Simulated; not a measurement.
# Ba8Zr8HO24 defect cell: relaxing the atoms and nudged elastic band

Aim: for Ba8Zr8HO24 defect cell, 5 runs in a chain (relaxing the atoms and nudged elastic band).

Program: an electronic-structure code. Level of theory: DFT PBE, scalar-relativistic, plane waves, PAW. These are calculated values, not measurements.

## Step 1: Starting point

Symmetry: Pm, No. 6, monoclinic system. Conventional cell: a = 8.400 Å, b = 8.400 Å, c = 8.400 Å, α = 90.00°, β = 90.00°, γ = 90.00°. Ba (site symmetry 1) is surrounded by 12 O at 2.97 Å. Zr (site symmetry m) has 6 O at 2.10 Å and 1 H at 2.18 Å as nearest neighbours. Zr (site symmetry m) has 6 O at 2.10 Å as nearest neighbours. Only part of the 33 independent sites is listed.

The input asks for a charge of +1 e on the cell.

Coordinates:

```cif
data_structure
_symmetry_space_group_name_H-M 'Pm'
_symmetry_Int_Tables_number 6
_cell_length_a 8.4000
_cell_length_b 8.4000
_cell_length_c 8.4000
_cell_angle_alpha 90.000
_cell_angle_beta 90.000
_cell_angle_gamma 90.000
_cell_volume 592.70
loop_
_atom_site_label
_atom_site_type_symbol
_atom_site_symmetry_multiplicity
_atom_site_Wyckoff_symbol
_atom_site_fract_x
_atom_site_fract_y
_atom_site_fract_z
_atom_site_occupancy
Ba1 Ba 2 c 0.25000 0.75000 0.25000 1
Ba2 Ba 2 c 0.25000 0.75000 0.75000 1
Ba3 Ba 2 c 0.75000 0.75000 0.25000 1
Ba4 Ba 2 c 0.75000 0.75000 0.75000 1
Zr1 Zr 1 a 0.00000 0.00000 0.00000 1
Zr2 Zr 1 b 0.00000 0.50000 0.00000 1
Zr3 Zr 1 a 0.00000 0.00000 0.50000 1
Zr4 Zr 1 b 0.00000 0.50000 0.50000 1
Zr5 Zr 1 a 0.50000 0.00000 0.00000 1
Zr6 Zr 1 b 0.50000 0.50000 0.00000 1
Zr7 Zr 1 a 0.50000 0.00000 0.50000 1
Zr8 Zr 1 b 0.50000 0.50000 0.50000 1
O1 O 1 a 0.25000 0.00000 0.00000 1
O2 O 1 b 0.25000 0.50000 0.00000 1
O3 O 1 a 0.25000 0.00000 0.50000 1
O4 O 1 b 0.25000 0.50000 0.50000 1
O5 O 1 a 0.75000 0.00000 0.00000 1
O6 O 1 b 0.75000 0.50000 0.00000 1
O7 O 1 a 0.75000 0.00000 0.50000 1
O8 O 1 b 0.75000 0.50000 0.50000 1
O9 O 1 a 0.00000 0.00000 0.25000 1
O10 O 1 b 0.00000 0.50000 0.25000 1
O11 O 1 a 0.00000 0.00000 0.75000 1
O12 O 1 b 0.00000 0.50000 0.75000 1
O13 O 1 a 0.50000 0.00000 0.25000 1
O14 O 1 b 0.50000 0.50000 0.25000 1
O15 O 1 a 0.50000 0.00000 0.75000 1
O16 O 1 b 0.50000 0.50000 0.75000 1
O17 O 2 c 0.00000 0.75000 0.00000 1
O18 O 2 c 0.00000 0.75000 0.50000 1
O19 O 2 c 0.50000 0.75000 0.00000 1
O20 O 2 c 0.50000 0.75000 0.50000 1
H1 H 1 a 0.23214 0.00000 0.11548 1
```

## Step 2: Relaxing the atoms: Ba8Zr8HO24 defect cell, no spin, charge +1

Contents of input.yaml:

```yaml
crystal:
  lattice:
    - [8.4, 0.0, 0.0]
    - [0.0, 8.4, 0.0]
    - [0.0, 0.0, 8.4]
  atoms:
    - { symbol: Ba, position: [0.25, 0.25, 0.25] }
    - { symbol: Ba, position: [0.25, 0.25, 0.75] }
    - { symbol: Ba, position: [0.25, 0.75, 0.25] }
    - { symbol: Ba, position: [0.25, 0.75, 0.75] }
    - { symbol: Ba, position: [0.75, 0.25, 0.25] }
    - { symbol: Ba, position: [0.75, 0.25, 0.75] }
    - { symbol: Ba, position: [0.75, 0.75, 0.25] }
    - { symbol: Ba, position: [0.75, 0.75, 0.75] }
    - { symbol: Zr, position: [0.0, 0.0, 0.0] }
    - { symbol: Zr, position: [0.0, 0.0, 0.5] }
    - { symbol: Zr, position: [0.0, 0.5, 0.0] }
    - { symbol: Zr, position: [0.0, 0.5, 0.5] }
    - { symbol: Zr, position: [0.5, 0.0, 0.0] }
    - { symbol: Zr, position: [0.5, 0.0, 0.5] }
    - { symbol: Zr, position: [0.5, 0.5, 0.0] }
    - { symbol: Zr, position: [0.5, 0.5, 0.5] }
    - { symbol: O, position: [0.25, 0.0, 0.0] }
    - { symbol: O, position: [0.25, 0.0, 0.5] }
    - { symbol: O, position: [0.25, 0.5, 0.0] }
    - { symbol: O, position: [0.25, 0.5, 0.5] }
    - { symbol: O, position: [0.75, 0.0, 0.0] }
    - { symbol: O, position: [0.75, 0.0, 0.5] }
    - { symbol: O, position: [0.75, 0.5, 0.0] }
    - { symbol: O, position: [0.75, 0.5, 0.5] }
    - { symbol: O, position: [0.0, 0.25, 0.0] }
    - { symbol: O, position: [0.0, 0.25, 0.5] }
    - { symbol: O, position: [0.0, 0.75, 0.0] }
    - { symbol: O, position: [0.0, 0.75, 0.5] }
    - { symbol: O, position: [0.5, 0.25, 0.0] }
    - { symbol: O, position: [0.5, 0.25, 0.5] }
    - { symbol: O, position: [0.5, 0.75, 0.0] }
    - { symbol: O, position: [0.5, 0.75, 0.5] }
    - { symbol: O, position: [0.0, 0.0, 0.25] }
    - { symbol: O, position: [0.0, 0.0, 0.75] }
    - { symbol: O, position: [0.0, 0.5, 0.25] }
    - { symbol: O, position: [0.0, 0.5, 0.75] }
    - { symbol: O, position: [0.5, 0.0, 0.25] }
    - { symbol: O, position: [0.5, 0.0, 0.75] }
    - { symbol: O, position: [0.5, 0.5, 0.25] }
    - { symbol: O, position: [0.5, 0.5, 0.75] }
    - { symbol: H, position: [0.2321428571, 0.1154761905, 0.0] }
total_charge: 1
scf:
  occupations: { method: gaussian, width: 0.02 }
output:
  forces: true
  stress: false
  eigenvalues: true
hamiltonian:
  xc: pbe
kpoints:
  mp_grid: { grid: [2, 2, 2], shift: [0.5, 0.5, 0.5] }
relax:
  f_tol: 0.02
  adjacent_minimum: "off"
```

Run with:

```bash
> dft run input.yaml --threads 4 --pin off --max-ram 12288MiB --backend cpu --events-out ev --progress --plain --runs-dir out
```

What it wrote (excerpt; [...] marks lines left out):

```text
Warning: RAYON_NUM_THREADS=4 ignored (pool sized by the plan → 4); use --threads N
[...]
Pseudopotentials: kind: paw
Pseudopotential: Ba, paw, valence charge 10, recommended cutoff 420 eV (normal), Ba.paw
Pseudopotential: Zr, paw, valence charge 12, recommended cutoff 420 eV (normal), Zr.paw
Pseudopotential: O, paw, valence charge 6, recommended cutoff 420 eV (normal), O.paw
Pseudopotential: H, paw, valence charge 1, recommended cutoff 420 eV (normal), H.paw
Functional definition: PBE
[...]
Crystal: 41 atoms, lattice volume = 592.704 Å³
Basis set: ecut = 420 eV, 11633 PW (Γ), exchange–correlation on 120×120×120 points (8 copies of the dense FFT grid, shifted against one another)
[...]
    - { symbol: O, position: [0.48650812788656606, 0.7500934174310081, 0.5] }
    - { symbol: O, position: [-0.001883010262711256, -0.0008576666171169077, 0.2485525225871819] }
    - { symbol: O, position: [-0.001883010262711256, -0.0008576666171169077, 0.751447477412818] }
    - { symbol: O, position: [-0.0006739311591754023, 0.499264444914494, 0.24986647761844824] }
    - { symbol: O, position: [-0.0006739311591754023, 0.499264444914494, 0.7501335223815516] }
    - { symbol: O, position: [0.5009965052516858, -0.0008538620465728092, 0.24854892499507922] }
    - { symbol: O, position: [0.5009965052516858, -0.0008538620465728092, 0.7514510750049209] }
    - { symbol: O, position: [0.4998198101988426, 0.49927234559425937, 0.24986531675565704] }
    - { symbol: O, position: [0.4998198101988426, 0.49927234559425937, 0.7501346832443431] }
    - { symbol: H, position: [0.24958299717611018, 0.09858700384657341, 0.0] }
```

It took 55 s on 4 threads of Intel Xeon 6975P-C (Granite Rapids), shared host; peak memory 1.5 GiB.

Relaxation path:

```
step  E - E(step 1) (eV/cell)  largest force component (eV/Å)
   1                   0.0000                          4.3071
   2                  -0.7901                          0.6907
   3                  -0.8723                          0.2052
   4                  -0.8854                          0.8415
   5                  -0.9044                          0.6042
   6                  -0.9484                          0.2316
   7                  -0.9902                          0.1109
   8                  -0.9981                          0.0200
   9                  -0.9981                          0.0201
  10                  -0.9988                          0.0077
```

Step 1 is the start.

(Part 1 of 4 ends here.)
